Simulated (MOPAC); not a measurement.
**CH3BrF2OTi (SMILES C[O][Ti]([F])([F])[Br]) at PM6-D3**

What is the vertical ionisation energy of CH3BrF2OTi at PM6-D3? 

The calculation is run with MOPAC 23.2.5.

## (1) The structure to begin with

CH3BrF2OTi has 9 atoms, charge 0, and is taken as a singlet. As SMILES, `C[O][Ti]([F])([F])[Br]`. Geometry: optimised at PM6-D3. This is one conformer, not always the lowest.

Bond lengths: C1–O2 1.417 Å, O2–Ti3 1.777 Å, Ti3–F4 1.802 Å, Ti3–F5 1.802 Å, Ti3–Br6 2.429 Å, C1–H7 1.103 Å, C1–H8 1.103 Å, C1–H9 1.103 Å. Some angles: C1–O2–Ti3 179.7°, O2–Ti3–F4 109.2°, O2–Ti3–F5 109.2°, O2–Ti3–Br6 113.2°, F4–Ti3–F5 108.5°, F4–Ti3–Br6 108.3°, F5–Ti3–Br6 108.3°, O2–C1–H7 108.5°, O2–C1–H8 108.5°, O2–C1–H9 108.5°.

## (2) Vibrational wavenumbers at PM6-D3

Contents of job.mop:

```
PM6-D3 FORCE THERMO AUX(PRECISION=6) T=10M THREADS=1

C[O][Ti]([F])([F])[Br]
C 0.205479 1 -1.544758 1 0.803091 1
O 0.091178 1 -0.325386 1 0.089517 1
Ti -0.047692 1 1.199834 1 -0.811764 1
F -0.906223 1 0.893339 1 -2.366695 1
F 1.603008 1 1.821487 1 -1.182640 1
Br -1.257126 1 2.921437 1 0.402053 1
H 1.276228 1 -1.774540 1 0.935907 1
H -0.288806 1 -2.340195 1 0.220081 1
H -0.286155 1 -1.424711 1 1.783152 1
```

The run is started by

```sh
mopac job.mop
```

job.out:

```text
MOPAC v23.2.5
PM6-D3 CALCULATION RESULTS
[...]
           Empirical Formula: C H3 O Ti F2 Br  =     9 atoms
      MOLECULAR POINT GROUP   :   Cs
[...]
 DIPOLE           X         Y         Z       TOTAL
 POINT-CHG.    -5.980    -0.215     0.000     5.984
 HYBRID         0.886     0.245    -0.000     0.919
 SUM           -5.094     0.031    -0.000     5.094
          GRADIENT NORM =   0.00849
[...]
         ENERGY IS NOT MEANINGFULL. ZERO POINT ENERGY PRINTED
[...]
 FREQUENCY           -73.31         C 1 -- H 8         +32.9% (-99.9%)      0.9%
[...]
 FREQUENCY            70.51         C 1 -- O 2         +26.5% (722.2%)      0.4%
[...]
 FREQUENCY          1352.69         C 1 -- H 7         +32.4% ( 52.6%)      0.4%
[...]
 FREQUENCY          2657.84         C 1 -- H 9         +66.5% ( 84.1%)     99.7%
[...]
 FREQUENCY          2660.55         C 1 -- H 8         +49.1% ( 72.2%)     98.3%
[...]
 FREQUENCY          2737.40         C 1 -- H 7         +34.1% ( 56.2%)     96.3%
[...]
   TEMP. (K)   PARTITION FUNCTION   H.O.F.    ENTHALPY  HEAT CAPACITY ENTROPY
                                   KCAL/MOL   CAL/MOLE    CAL/K/MOL  CAL/K/MOL
 298.00  VIB.     0.9575D+03                  3897.1912    20.8159    26.7186
         ROT.     0.6956D+06                   888.2803     2.9808    29.7138
         INT.     0.6660D+09                  4785.4715    23.7967    56.4324
         TRA.     0.2670D+28                  1480.4672     4.9680    41.7344
         TOT.                     -293.835    6265.9387    28.7647    98.1667
 200.00  VIB.     0.9330D+02                  2037.3691    17.0474    19.2005
         ROT.     0.3825D+06                   596.1613     2.9808    28.5251
[...]
           FORCE CONSTANT IN CARTESIAN COORDINATES (Millidynes/A)
    ATOM   CHEMICAL       X               Y               Z
   NUMBER   SYMBOL  FORCE CONSTANT  FORCE CONSTANT  FORCE CONSTANT
      1       C        6.604441        6.240161        6.225302
      2       O        8.814537        1.247919        1.210542
      3      Ti        5.447621        3.227508        5.070425
      4       F        0.508474        0.945083        2.434586
      5       F        0.508495        0.936189        2.443460
      6      Br        0.264088        1.098427        0.050394
      7       H        1.175801        1.303461        2.844664
      8       H        1.175821        1.312139        2.835966
      9       H        1.162831        3.624697        0.512497
[...]
 * JOB ENDED NORMALLY *
[...]
```

It took 0.35 s on 1 thread of Arm Neoverse N1, shared host.

## (3) The doublet cation: the energy at PM6-D3

Contents of calc.mop:

```
PM6-D3 DOUBLET 1SCF CHARGE=1 DISP AUX(PRECISION=9) THREADS=1


C 0.205479 1 -1.544758 1 0.803091 1
O 0.091178 1 -0.325386 1 0.089517 1
Ti -0.047692 1 1.199834 1 -0.811764 1
F -0.906223 1 0.893339 1 -2.366695 1
F 1.603008 1 1.821487 1 -1.182640 1
Br -1.257126 1 2.921437 1 0.402053 1
H 1.276228 1 -1.774540 1 0.935907 1
H -0.288806 1 -2.340195 1 0.220081 1
H -0.286155 1 -1.424711 1 1.783152 1
```

The run is started by

```sh
mopac calc.mop
```

calc.out:

```text
MOPAC v23.2.5
PM6-D3 CALCULATION RESULTS
[...]
           Empirical Formula: C H3 O Ti F2 Br  =     9 atoms
      MOLECULAR POINT GROUP   :   Cs
[...]
     SCF FIELD WAS ACHIEVED
[...]
                              SUM =        -58.39391 KCAL/MOL = FINAL HEAT OF FORMATION
          TOTAL ENERGY            =      -1689.70181 EV
          ELECTRONIC ENERGY       =      -4433.71834 EV
          CORE-CORE REPULSION     =       2744.01653 EV
          COSMO AREA              =        150.75 SQUARE ANGSTROMS
          COSMO VOLUME            =        143.10 CUBIC ANGSTROMS
          IONIZATION POTENTIAL    =         16.481887 EV
          ALPHA SOMO LUMO (EV)    =        -16.574 -7.187
          BETA  SOMO LUMO (EV)    =        -16.482 -9.747
          NO. OF ALPHA ELECTRONS  =         19
          NO. OF BETA  ELECTRONS  =         18
          MOLECULAR WEIGHT        =        196.8349         POINT GROUP:  Cs
[...]
                             CARTESIAN COORDINATES
   1    C        0.205479000    -1.544758000     0.803091000
   2    O        0.091178000    -0.325386000     0.089517000
   3   Ti       -0.047692000     1.199834000    -0.811764000
   4    F       -0.906223000     0.893339000    -2.366695000
   5    F        1.603008000     1.821487000    -1.182640000
   6   Br       -1.257126000     2.921437000     0.402053000
   7    H        1.276228000    -1.774540000     0.935907000
   8    H       -0.288806000    -2.340195000     0.220081000
   9    H       -0.286155000    -1.424711000     1.783152000
           Empirical Formula: C H3 O Ti F2 Br  =     9 atoms
      MOLECULAR POINT GROUP   :   Cs
[...]
              NET ATOMIC CHARGES AND DIPOLE CONTRIBUTIONS
  ATOM NO.   TYPE          CHARGE      No. of ELECS.   s-Pop       p-Pop       d-Pop
    1          C          -0.148347        4.1483     1.10505     3.04330
    2          O          -0.360442        6.3604     1.67674     4.68371
    3         Ti           1.344008        2.6560     0.01447     0.58923     2.05229
    4          F          -0.360116        7.3601     1.93199     5.42812
    5          F          -0.358251        7.3583     1.93207     5.42618
    6         Br           0.354049        6.6460     1.92790     4.71602     0.00203
    7          H           0.180182        0.8198     0.81982
    8          H           0.179849        0.8202     0.82015
    9          H           0.169069        0.8309     0.83093
 DIPOLE           X         Y         Z       TOTAL
 POINT-CHG.    -1.247    -2.657     4.761     5.593
 HYBRID        -0.136     1.050    -0.530     1.184
 SUM           -1.383    -1.607     4.231     4.733
[...]
                    (S**2)  =    0.756399
[...]
 * JOB ENDED NORMALLY *
[...]
```

Run time: 0.16 s. Hardware: 1 thread of Arm Neoverse N1, shared host.

## (4) Summary of results

At PM6-D3:

| quantity | value |
| --- | --- |
| run 2, PM6-D3: heat of formation | -293.8 kcal/mol |
| run 2, PM6-D3: lowest harmonic wavenumber | 73i cm⁻¹ (imaginary) |
| run 2, PM6-D3: highest harmonic wavenumber | 2737 cm⁻¹ |
| doublet cation: total energy | -62.09540 Eh |
| doublet cation: HOMO energy (over α and β) | -16.48 eV |
| doublet cation: LUMO energy (over α and β) | -9.75 eV |
| doublet cation: dispersion energy | -7.27 kJ/mol |
| doublet cation: heat of formation | -58.4 kcal/mol |
| doublet cation: ⟨S²⟩ | 0.756 |
| vertical ionisation energy (to the doublet cation) | 10.210 eV |

In words: Removing an electron at fixed nuclei costs 10.21 eV (235 kcal/mol). 1 mode is imaginary (lowest 73i cm⁻¹): a first-order saddle point.
